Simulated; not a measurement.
# Pb2Au: candidate structures, part 3 of 4

Which of 2 starting structures gives the lowest energy for Pb2Au? Each is relaxed alike.

DFT PBE, scalar-relativistic, plane waves, PAW. The steps go on from the part before.

### Step 8. Rough relaxation on the coarse mesh (candidate B)

input.yaml reads:

```yaml
crystal:
  lattice:
    - [-2.3108367469, 2.3108367469, 3.7900098832]
    - [2.3108367469, -2.3108367469, 3.7900098832]
    - [2.3108367469, 2.3108367469, -3.7900098832]
  atoms:
    - { symbol: Pb, position: [0.593, 0.593, 0.0] }
    - { symbol: Pb, position: [0.407, 0.407, 0.0] }
    - { symbol: Au, position: [0.0, 0.0, 0.0] }
basis:
  ecutwfc: 420
kpoints:
  mp_grid: { grid: [6, 6, 6] }
hamiltonian:
  xc: pbe
scf:
  occupations: { method: gaussian, width: 0.1 }
  lower_state_search: "off"
output:
  forces: true
  stress: true
  eigenvalues: true
relax:
  adjacent_minimum: "off"
  f_tol: 0.04
  max_steps: 70
  cell: { stress_tol: 0.4 }
```

Launch:

```
> dft run input.yaml --threads 1 --pin off --max-ram 2560MiB --backend cpu --events-out ev --progress --plain --runs-dir out
```

What it wrote:

```text
Warning: RAYON_NUM_THREADS=1 ignored (pool sized by the plan → 1); use --threads N
Engine: dft, aarch64-unknown-linux-gnu
Pseudopotentials: kind: paw
Pseudopotential: Pb, paw, valence charge 14, recommended cutoff 420 eV (normal), Pb.paw
Pseudopotential: Au, paw, valence charge 19, recommended cutoff 420 eV (normal), Au.paw
Functional definition: PBE
  parameter kappa = 0.804
  parameter beta = 0.06672455060314922
  exchange = pbe_x(kappa = kappa, mu = beta*pi^2/3)
  correlation = pbe_c(beta = beta)
Crystal: 3 atoms, lattice volume = 80.954 Å³
Basis set: ecut = 420 eV, 1613 PW (Γ), exchange–correlation on 72×72×72 points (8 copies of the dense FFT grid, shifted against one another)
Bands: 29, of which v1, the nominal top of the filled ones, is band 24 counted from 1 (23 counted from 0)
Symmetry: 16 space group operations
Space group: I4/mmm (ITA 139), of the structure as read, at distance tolerance 4.3e-5 Å
k-points: 30 of 216
Non-local potential: Pb, projectors of the file, l = 0: 2, l = 1: 2, l = 2: 2, l = 3: 2
Non-local potential: Au, projectors of the file, l = 0: 3, l = 1: 2, l = 2: 2, l = 3: 1
PAW form: soft (Blöchl's): semilocal exchange-correlation on the pseudo side does not see the compensation charge
PAW one-centre angular grid: Pb, 590 points (default); XC on 64 Gauss nodes
PAW one-centre angular grid: Au, 590 points (default); XC on 64 Gauss nodes
Initial density: superposition of atomic densities (neutral atoms: chi_scale 0, normalization atom), corrected by the library's trained network
Initial wavefunctions: pseudopotential atomic-orbital guess
Functional: x = pbe(κ = 0.804, μ = 0.2195149727645171), c = pbe(β = 0.06672455060314922)
SCF iter   1: F=—  HF=-36900.889832 eV  |F-HF|=—  |Δ(HF+E_count)|=         —  Δρ=1.03e-1  dr2=9.83e0  ethr=1.77e-3  ⟨swp⟩=20.6  Hψ=9170  notcnv=0
preconditioner: auto → LDOS  [metal: Δε(μ)=0.088 eV  Ē_g=14.342 eV  σ=0.100 eV  W_gap=0.45  n_scr=14 (ndim 8)  ℏωp=22.2 eV  f_vac=0.040  D(μ)=2.02/eV (n_scr^D=14)  β→1.0]
SCF iter   2: F=—  HF=-36899.232953 eV  |F-HF|=—  |Δ(HF+E_count)|=    1.66e0  Δρ=7.52e-2  dr2=4.56e0  ethr=1.77e-3  ⟨swp⟩=8.8  Hψ=3944  notcnv=0  defer=39
preconditioner: auto → none  [insulator: Δε(μ)=0.111 eV  Ē_g=13.945 eV  σ=0.100 eV  W_gap=0.51  n_scr=14 (ndim 8)  ℏωp=23.7 eV  f_vac=0.008  D(μ)=2.11/eV (n_scr^D=14)  ε∞_Penn≈3.9  β→0.5]
SCF iter   3: F=—  HF=-36897.819366 eV  |F-HF|=—  |Δ(HF+E_count)|=    1.41e0  Δρ=1.29e-2  dr2=1.63e-1  ethr=1.77e-3  ⟨swp⟩=5.9  Hψ=2831  notcnv=0  defer=33
SCF iter   4: F=—  HF=-36897.837033 eV  |F-HF|=—  |Δ(HF+E_count)|=   1.77e-2  Δρ=7.91e-3  dr2=7.60e-2  ethr=3.46e-4  ⟨swp⟩=4.3  Hψ=2265  notcnv=0  defer=31
SCF iter   5: F=—  HF=-36897.823184 eV  |F-HF|=—  |Δ(HF+E_count)|=   1.38e-2  Δρ=2.28e-3  dr2=2.28e-3  ethr=1.62e-4  ⟨swp⟩=3.1  Hψ=1744  notcnv=0  defer=32
SCF iter   6: F=—  HF=-36897.824512 eV  |F-HF|=—  |Δ(HF+E_count)|=   1.33e-3  Δρ=5.69e-4  dr2=1.06e-4  ethr=4.85e-6  ⟨swp⟩=3.3  Hψ=2128  notcnv=0  defer=32
SCF iter   7: F=—  HF=-36897.824618 eV  |F-HF|=—  |Δ(HF+E_count)|=   1.06e-4  Δρ=1.02e-4  dr2=3.99e-6  ethr=2.25e-7  ⟨swp⟩=3.4  Hψ=2017  notcnv=0  defer=32
SCF iter   8: F=—  HF=-36897.824585 eV  |F-HF|=—  |Δ(HF+E_count)|=   3.39e-5  Δρ=1.74e-5  dr2=2.64e-7  ethr=8.50e-9  ⟨swp⟩=4.0  Hψ=2114  notcnv=0  defer=32
SCF iter   9: F=-36897.824585 eV  HF=-36897.824585 eV  |F-HF|=4.48e-9  |Δ(HF+E_count)|=   3.73e-8  Δρ=2.64e-6  dr2=2.87e-9  ethr=2.13e-10  ⟨swp⟩=27.4  Hψ=9110  notcnv=0
SCF 1 converged in 9 iterations: F = -36897.824585 eV  dr2 = 2.87e-9
relax step   1: F+E_penalty+E_count = -36897.82458464 eV  Δ(F+E_penalty+E_count) = +0.000e0 eV  max|allowed force component| = 2.195e2 eV/Å  Δτ_max = 0.0000 Å  P = +202.389 GPa  Ω = 80.954 Å³  (9 SCF iters, dr2 threshold 1.00e-7 eV, accepted)
[... from here on, the SCF cycles and remarks between the steps are left out ...]
relax step   2: F+E_penalty+E_count = -36946.21867518 eV  Δ(F+E_penalty+E_count) = -4.839e1 eV  max|allowed force component| = 5.492e1 eV/Å  Δτ_max = 0.1950 Å  P = +64.826 GPa  Ω = 82.131 Å³  energy of the carried Pulay correction = -1.435e-2 eV  (7 SCF iters, dr2 threshold 3.00e-7 eV, accepted)
relax step   3: F+E_penalty+E_count = -36953.31338106 eV  Δ(F+E_penalty+E_count) = -7.095e0 eV  max|allowed force component| = 3.105e1 eV/Å  Δτ_max = 0.0387 Å  P = +36.438 GPa  Ω = 85.749 Å³  energy of the carried Pulay correction = -5.723e-2 eV  (7 SCF iters, dr2 threshold 3.00e-7 eV, accepted)
relax step   4: F+E_penalty+E_count = -36958.33388015 eV  Δ(F+E_penalty+E_count) = -5.020e0 eV  max|allowed force component| = 1.336e1 eV/Å  Δτ_max = 0.0685 Å  P = +15.122 GPa  Ω = 88.251 Å³  energy of the carried Pulay correction = -8.580e-2 eV  (7 SCF iters, dr2 threshold 3.00e-7 eV, accepted)
relax step   5: F+E_penalty+E_count = -36960.27994811 eV  Δ(F+E_penalty+E_count) = -1.946e0 eV  max|allowed force component| = 6.569e0 eV/Å  Δτ_max = 0.0587 Å  P = +6.665 GPa  Ω = 88.564 Å³  energy of the carried Pulay correction = -8.932e-2 eV  (7 SCF iters, dr2 threshold 3.00e-7 eV, accepted)
relax step   6: F+E_penalty+E_count = -36961.29101353 eV  Δ(F+E_penalty+E_count) = -1.011e0 eV  max|allowed force component| = 2.907e0 eV/Å  Δτ_max = 0.0627 Å  P = +2.097 GPa  Ω = 87.639 Å³  energy of the carried Pulay correction = -7.889e-2 eV  (7 SCF iters, dr2 threshold 3.00e-7 eV, accepted)
relax step   7: F+E_penalty+E_count = -36961.68431741 eV  Δ(F+E_penalty+E_count) = -3.933e-1 eV  max|allowed force component| = 1.229e0 eV/Å  Δτ_max = 0.0540 Å  P = +0.436 GPa  Ω = 86.014 Å³  energy of the carried Pulay correction = -6.029e-2 eV  (7 SCF iters, dr2 threshold 3.00e-7 eV, accepted)
relax step   8: F+E_penalty+E_count = -36961.83057765 eV  Δ(F+E_penalty+E_count) = -1.463e-1 eV  max|allowed force component| = 4.400e-1 eV/Å  Δτ_max = 0.0432 Å  P = +0.234 GPa  Ω = 84.096 Å³  energy of the carried Pulay correction = -3.787e-2 eV  (6 SCF iters, dr2 threshold 3.00e-7 eV, accepted)
relax step   9: F+E_penalty+E_count = -36961.85711988 eV  Δ(F+E_penalty+E_count) = -2.654e-2 eV  max|allowed force component| = 1.402e-1 eV/Å  Δτ_max = 0.0217 Å  P = +0.383 GPa  Ω = 83.253 Å³  energy of the carried Pulay correction = -2.785e-2 eV  (6 SCF iters, dr2 threshold 3.00e-7 eV, accepted)
relax step  10: F+E_penalty+E_count = -36961.85261216 eV  Δ(F+E_penalty+E_count) = +4.508e-3 eV  max|allowed force component| = 1.103e-1 eV/Å  Δτ_max = 0.0085 Å  P = +0.020 GPa  Ω = 84.006 Å³  energy of the carried Pulay correction = -3.681e-2 eV  (5 SCF iters, dr2 threshold 3.00e-7 eV, accepted)
relax step  11: F+E_penalty+E_count = -36961.76783708 eV  Δ(F+E_penalty+E_count) = +8.478e-2 eV  max|allowed force component| = 2.145e-1 eV/Å  Δτ_max = 0.0924 Å  P = -0.496 GPa  Ω = 90.128 Å³  energy of the carried Pulay correction = -1.067e-1 eV  (7 SCF iters, dr2 threshold 3.00e-7 eV, rejected (line search))
relax step  12: F+E_penalty+E_count = -36961.84344804 eV  Δ(F+E_penalty+E_count) = +9.164e-3 eV  max|allowed force component| = 3.657e-2 eV/Å  Δτ_max = 0.0297 Å  P = -0.328 GPa  Ω = 85.734 Å³  energy of the carried Pulay correction = -5.705e-2 eV  (7 SCF iters, accepted)
relax step  13: F+E_penalty+E_count = -36961.84675547 eV  Δ(F+E_penalty+E_count) = -3.307e-3 eV  max|allowed force component| = 2.997e-2 eV/Å  Δτ_max = 0.0185 Å  P = +0.697 GPa  Ω = 85.400 Å³  energy of the carried Pulay correction = -5.317e-2 eV  (6 SCF iters, dr2 threshold 3.00e-7 eV, rejected (line search))
relax step  14: F+E_penalty+E_count = -36961.84429533 eV  Δ(F+E_penalty+E_count) = -8.473e-4 eV  max|allowed force component| = 6.666e-3 eV/Å  Δτ_max = 0.0111 Å  P = -0.020 GPa  Ω = 85.953 Å³  energy of the carried Pulay correction = -5.959e-2 eV  (6 SCF iters, accepted)
relax step  15: F+E_penalty+E_count = -36961.87183558 eV  Δ(F+E_penalty+E_count) = -2.754e-2 eV  max|allowed force component| = 2.025e-3 eV/Å  Δτ_max = 0.0000 Å  P = -1.246 GPa  Ω = 85.953 Å³  stress off target by 1.77e0 GPa  SCF on the basis re-selected at this cell (its energy is not comparable with the rows above)  (6 SCF iters)
relax step  16: F+E_penalty+E_count = -36961.89207655 eV  Δ(F+E_penalty+E_count) = -2.024e-2 eV  max|allowed force component| = 5.204e-3 eV/Å  Δτ_max = 0.0134 Å  P = -0.657 GPa  Ω = 84.190 Å³  energy of the carried Pulay correction = +3.074e-4 eV  (6 SCF iters, dr2 threshold 3.00e-7 eV, accepted)
relax step  17: F+E_penalty+E_count = -36961.91525173 eV  Δ(F+E_penalty+E_count) = -2.318e-2 eV  max|allowed force component| = 4.041e-2 eV/Å  Δτ_max = 0.0211 Å  P = +0.241 GPa  Ω = 81.939 Å³  energy of the carried Pulay correction = +7.090e-4 eV  (6 SCF iters, dr2 threshold 3.00e-7 eV, accepted)
relax step  18: F+E_penalty+E_count = -36961.94507898 eV  Δ(F+E_penalty+E_count) = -2.983e-2 eV  max|allowed force component| = 1.881e-2 eV/Å  Δτ_max = 0.0288 Å  P = +0.610 GPa  Ω = 80.553 Å³  energy of the carried Pulay correction = +9.603e-4 eV  (6 SCF iters, dr2 threshold 3.00e-7 eV, accepted)
relax step  19: F+E_penalty+E_count = -36961.99567937 eV  Δ(F+E_penalty+E_count) = -5.060e-2 eV  max|allowed force component| = 2.207e-2 eV/Å  Δτ_max = 0.0379 Å  P = +1.788 GPa  Ω = 78.522 Å³  energy of the carried Pulay correction = +1.336e-3 eV  (6 SCF iters, dr2 threshold 3.00e-7 eV, accepted)
relax step  20: F+E_penalty+E_count = -36962.05110557 eV  Δ(F+E_penalty+E_count) = -5.543e-2 eV  max|allowed force component| = 4.350e-2 eV/Å  Δτ_max = 0.0236 Å  P = +1.451 GPa  Ω = 78.740 Å³  energy of the carried Pulay correction = +1.291e-3 eV  (6 SCF iters, dr2 threshold 3.00e-7 eV, accepted)
relax step  21: F+E_penalty+E_count = -36962.09985448 eV  Δ(F+E_penalty+E_count) = -4.875e-2 eV  max|allowed force component| = 2.592e-1 eV/Å  Δτ_max = 0.0480 Å  P = +0.961 GPa  Ω = 79.668 Å³  energy of the carried Pulay correction = +1.112e-3 eV  (6 SCF iters, dr2 threshold 3.00e-7 eV, accepted)
relax step  22: F+E_penalty+E_count = -36962.12943706 eV  Δ(F+E_penalty+E_count) = -2.958e-2 eV  max|allowed force component| = 4.222e-1 eV/Å  Δτ_max = 0.0326 Å  P = +1.124 GPa  Ω = 79.470 Å³  energy of the carried Pulay correction = +1.145e-3 eV  (6 SCF iters, dr2 threshold 3.00e-7 eV, accepted)
relax step  23: F+E_penalty+E_count = -36962.10335587 eV  Δ(F+E_penalty+E_count) = +2.608e-2 eV  max|allowed force component| = 1.484e-1 eV/Å  Δτ_max = 0.0336 Å  P = -3.280 GPa  Ω = 84.515 Å³  energy of the carried Pulay correction = +2.257e-4 eV  (6 SCF iters, dr2 threshold 3.00e-7 eV, rejected (line search))
relax step  24: F+E_penalty+E_count = -36962.15377742 eV  Δ(F+E_penalty+E_count) = -2.434e-2 eV  max|allowed force component| = 7.479e-2 eV/Å  Δτ_max = 0.0229 Å  P = -0.378 GPa  Ω = 80.470 Å³  energy of the carried Pulay correction = +9.574e-4 eV  (7 SCF iters, accepted)
relax step  25: F+E_penalty+E_count = -36962.15565145 eV  Δ(F+E_penalty+E_count) = -1.874e-3 eV  max|allowed force component| = 1.879e-2 eV/Å  Δτ_max = 0.0075 Å  P = -0.180 GPa  Ω = 80.040 Å³  energy of the carried Pulay correction = +1.037e-3 eV  (4 SCF iters, dr2 threshold 3.00e-7 eV, accepted)
relax step  26: F+E_penalty+E_count = -36962.18242018 eV  Δ(F+E_penalty+E_count) = -2.677e-2 eV  max|allowed force component| = 1.283e-2 eV/Å  Δτ_max = 0.0000 Å  P = +0.415 GPa  Ω = 80.040 Å³  stress off target by 1.62e0 GPa  SCF on the basis re-selected at this cell (its energy is not comparable with the rows above)  (6 SCF iters)
relax step  27: F+E_penalty+E_count = -36962.19779271 eV  Δ(F+E_penalty+E_count) = -1.537e-2 eV  max|allowed force component| = 1.935e-2 eV/Å  Δτ_max = 0.0072 Å  P = -0.153 GPa  Ω = 81.023 Å³  energy of the carried Pulay correction = -1.805e-4 eV  (6 SCF iters, dr2 threshold 3.00e-7 eV, accepted)
relax step  28: F+E_penalty+E_count = -36962.21060384 eV  Δ(F+E_penalty+E_count) = -1.281e-2 eV  max|allowed force component| = 4.524e-2 eV/Å  Δτ_max = 0.0130 Å  P = +0.320 GPa  Ω = 80.807 Å³  energy of the carried Pulay correction = -1.412e-4 eV  (6 SCF iters, dr2 threshold 3.00e-7 eV, accepted)
relax step  29: F+E_penalty+E_count = -36962.23182395 eV  Δ(F+E_penalty+E_count) = -2.122e-2 eV  max|allowed force component| = 5.680e-2 eV/Å  Δτ_max = 0.0224 Å  P = +0.303 GPa  Ω = 81.459 Å³  energy of the carried Pulay correction = -2.603e-4 eV  (6 SCF iters, dr2 threshold 3.00e-7 eV, accepted)
relax step  30: F+E_penalty+E_count = -36962.26411922 eV  Δ(F+E_penalty+E_count) = -3.230e-2 eV  max|allowed force component| = 1.270e-1 eV/Å  Δτ_max = 0.0231 Å  P = +0.392 GPa  Ω = 81.787 Å³  energy of the carried Pulay correction = -3.197e-4 eV  (6 SCF iters, dr2 threshold 3.00e-7 eV, accepted)
relax step  31: F+E_penalty+E_count = -36962.29279292 eV  Δ(F+E_penalty+E_count) = -2.867e-2 eV  max|allowed force component| = 5.183e-2 eV/Å  Δτ_max = 0.0051 Å  P = +0.541 GPa  Ω = 81.125 Å³  energy of the carried Pulay correction = -1.997e-4 eV  (5 SCF iters, dr2 threshold 3.00e-7 eV, accepted)
relax step  32: F+E_penalty+E_count = -36962.13950036 eV  Δ(F+E_penalty+E_count) = +1.533e-1 eV  max|allowed force component| = 7.104e-1 eV/Å  Δτ_max = 0.1106 Å  P = +0.824 GPa  Ω = 78.767 Å³  energy of the carried Pulay correction = +2.368e-4 eV  (7 SCF iters, dr2 threshold 3.00e-7 eV, rejected (line search))
relax step  33: F+E_penalty+E_count = -36962.29396156 eV  Δ(F+E_penalty+E_count) = -1.169e-3 eV  max|allowed force component| = 2.116e-2 eV/Å  Δτ_max = 0.0012 Å  P = -0.020 GPa  Ω = 81.756 Å³  energy of the carried Pulay correction = -3.144e-4 eV  (8 SCF iters, accepted)
relax step  34: F+E_penalty+E_count = -36962.30373727 eV  Δ(F+E_penalty+E_count) = -9.776e-3 eV  max|allowed force component| = 2.010e-2 eV/Å  Δτ_max = 0.0000 Å  P = +0.230 GPa  Ω = 81.756 Å³  stress off target by 3.20e-1 GPa  SCF on the basis re-selected at this cell (its energy is not comparable with the rows above)  (6 SCF iters)
basis re-selected at this cell: Δ(F+E_penalty+E_count) = -9.776e-3 eV, ΔP = +0.250 GPa vs the last step (what re-selecting the basis moved, of the pressure what is left beyond the Pulay correction that the steps carried, after the strain that the cell walked since its last selection, with what the two solves' SCF thresholds leave and, on support functions, any second-order correction that the steps lacked; it is no measure of the basis error at this ecutwfc). The dense FFT grid was sized anew with the basis: this SCF ran on 48×48×48 points, the steps before it on 45×45×45, so part of this shift can come from that change (see relax.cell in the input reference). This SCF's stress stands 3.20e-1 GPa from its target on what of the cell is left free (relax.cell.stress_tol is 4.00e-1 GPa) and its largest allowed force component is 2.01e-2 eV/Å (relax.f_tol is 4.00e-2 eV/Å): within both
SCF converged after 6 iterations
Free energy (F): -36962.303737 eV
Harris-Foulkes:  -36962.303737 eV  (|F-HF|=1.67e-10)
Internal energy: -36962.300623 eV  (E = F + TS)
E sigma→0 (E₀):  -36962.302180 eV
Entropy (-TS):   -0.003114 eV (-1.038 meV/atom)
Fermi energy:    12.041302 eV
--- Per-component energies (eV) ---
  E_band       = -405.252630
  E_kinetic    = 1181.885894
  E_local      = -4843.318850  (includes V_loc(G=0)·N_el)
  E_nonlocal   = 772.513079
  E_hartree    = 2027.331832
  E_xc         = -669.358017
  E_vxc        = -539.851414  (∫ρ·V_xc dr)
  E_paw        = -30517.668772  (= ΣΔE_a)
  E_vpaw       = -1031.148525  (= ΣTr[D̂ρ^β])
  E_aug_tail   = 0.001439  (compensation charges beyond the density's cutoff)
  E_ewald      = -4913.687229
  E_smearing   = -0.003114  (= −TS)
  E_closure    = 0.000000  (closes the sum)
  Σ components = -36962.303737   (vs F -36962.303737, Δ=0.00e0)
--- Forces (eV/Å), atoms counted from 1 ---
  atom   1  Pb     0.00000000     0.00000000    -0.02010306
  atom   2  Pb     0.00000000    -0.00000000     0.02010306
  atom   3  Au     0.00000000     0.00000000     0.00000000
  max |Σ_I F_I| component: 6.94e-18 eV/Å
--- Stress (GPa, compression-positive) ---
        0.184411       0.000000       0.000000
        0.000000       0.184411      -0.000000
        0.000000      -0.000000       0.320436
  P = ⅓ Tr σ = 0.2298 GPa (2.298 kbar)
--- Band table (eV; the first three rows and the last of 30) ---
  k-point 0: bands = ["-93.3869", "-44.8306", "-44.8169", "-44.8169", "-4.8950", "-4.8751", "-4.8039", "-4.7512", "-4.6919", "-4.6919", "-4.6493", "-4.6493", "-4.6369", "-4.6124", "1.0455", "3.5080", "6.5280", "7.4279", "8.0969", "8.0969", "8.4646", "8.6887", "15.4531", "15.6637", "15.6637", "16.0453", "16.3141", "16.3141", "18.9564"]
[... 3 lines left out ...]
--- Relaxed structure (31 steps of the walk, 27 accepted, 3 SCFs on fresh bases) ---
  F+E_penalty+E_count = -36962.30373727 eV   max|allowed force component| = 2.010e-2 eV/Å   (the final SCF, on the basis selected at the relaxed cell)
  cell:  # Å, volume = 81.7563 Å³
    - [-1.7677316600553896, 1.7677316600553898, 6.540761668777925]
    - [1.7677316600553896, -1.7677316600553898, 6.540761668777925]
    - [1.7677316600553896, 1.7677316600553898, -6.540761668777925]
  atoms:
    - { symbol: Pb, position: [0.640129030908072, 0.640129030908072, -8.95919061457518e-34] }
    - { symbol: Pb, position: [0.35987096909192795, 0.35987096909192795, -5.433919800068208e-34] }
    - { symbol: Au, position: [-4.596166089649535e-18, -4.596166089649534e-18, 6.3470412142347325e-34] }
```

It took 3.1 min on 1 thread of Arm Neoverse V1, shared host; peak memory 0.46 GiB.

Step by step:

| step | energy from step 1 (eV/cell) | largest force component (eV/Å) | pressure (GPa) | volume (Å³) |
| --- | --- | --- | --- | --- |
| 1 | 0.0000 | 219.4919 | 202.39 | 80.95 |
| 2 | -48.3941 | 54.9243 | 64.83 | 82.13 |
| 3 | -55.4888 | 31.0495 | 36.44 | 85.75 |
| 4 | -60.5093 | 13.3565 | 15.12 | 88.25 |
| 5 | -62.4554 | 6.5689 | 6.67 | 88.56 |
| 6 | -63.4664 | 2.9075 | 2.10 | 87.64 |
| 7 | -63.8597 | 1.2288 | 0.44 | 86.01 |
| 8 | -64.0060 | 0.4400 | 0.23 | 84.10 |
| 9 | -64.0325 | 0.1402 | 0.38 | 83.25 |
| 10 | -64.0280 | 0.1103 | 0.02 | 84.01 |
| 11 | -63.9433 | 0.2145 | -0.50 | 90.13 |
| 12 | -64.0189 | 0.0366 | -0.33 | 85.73 |
| 13 | -64.0222 | 0.0300 | 0.70 | 85.40 |
| 14 | -64.0197 | 0.0067 | -0.02 | 85.95 |
| 15 | -64.0473 | 0.0020 | -1.25 | 85.95 |
| 16 | -64.0675 | 0.0052 | -0.66 | 84.19 |
| 17 | -64.0907 | 0.0404 | 0.24 | 81.94 |
| 18 | -64.1205 | 0.0188 | 0.61 | 80.55 |
| 19 | -64.1711 | 0.0221 | 1.79 | 78.52 |
| 20 | -64.2265 | 0.0435 | 1.45 | 78.74 |
| 21 | -64.2753 | 0.2592 | 0.96 | 79.67 |
| 22 | -64.3049 | 0.4222 | 1.12 | 79.47 |
| 23 | -64.2788 | 0.1484 | -3.28 | 84.52 |
| 24 | -64.3292 | 0.0748 | -0.38 | 80.47 |
| 25 | -64.3311 | 0.0188 | -0.18 | 80.04 |
| 26 | -64.3578 | 0.0128 | 0.41 | 80.04 |
| 27 | -64.3732 | 0.0194 | -0.15 | 81.02 |
| 28 | -64.3860 | 0.0452 | 0.32 | 80.81 |
| 29 | -64.4072 | 0.0568 | 0.30 | 81.46 |
| 30 | -64.4395 | 0.1270 | 0.39 | 81.79 |
| 31 | -64.4682 | 0.0518 | 0.54 | 81.13 |
| 32 | -64.3149 | 0.7104 | 0.82 | 78.77 |
| 33 | -64.4694 | 0.0212 | -0.02 | 81.76 |
| 34 | -64.4792 | 0.0201 | 0.23 | 81.76 |

Step 1 is the start. Steps 15, 26, 34 each repeat the geometry before them on a plane-wave basis chosen anew, so the energy can jump there without any move. Steps 11, 13, 23, 32 were tried and not accepted. The walk judges its steps with a correction for the finite basis (Pulay term) that this column leaves out, so accepted steps can climb here and lower ones be refused.

Lengths and angles in the start's conventional setting:

|  | before | after | change |
| --- | --- | --- | --- |
| a (Å) | 4.622 | 3.535 | -23.5 % |
| b (Å) | 4.622 | 3.535 | -23.5 % |
| c (Å) | 7.580 | 13.082 | +72.6 % |
| volume (Å³/atom) | 26.98 | 27.25 | +1.0 % |
| shortest distance (Å) | 1.410 | 3.100 | +119.9 % |
| space group (0.01 Å) | I4/mmm | I4/mmm | same |

Forces and stress were held to the start's 16 operations: a distortion of lower symmetry was not tested.

[end of part 3 of 4]
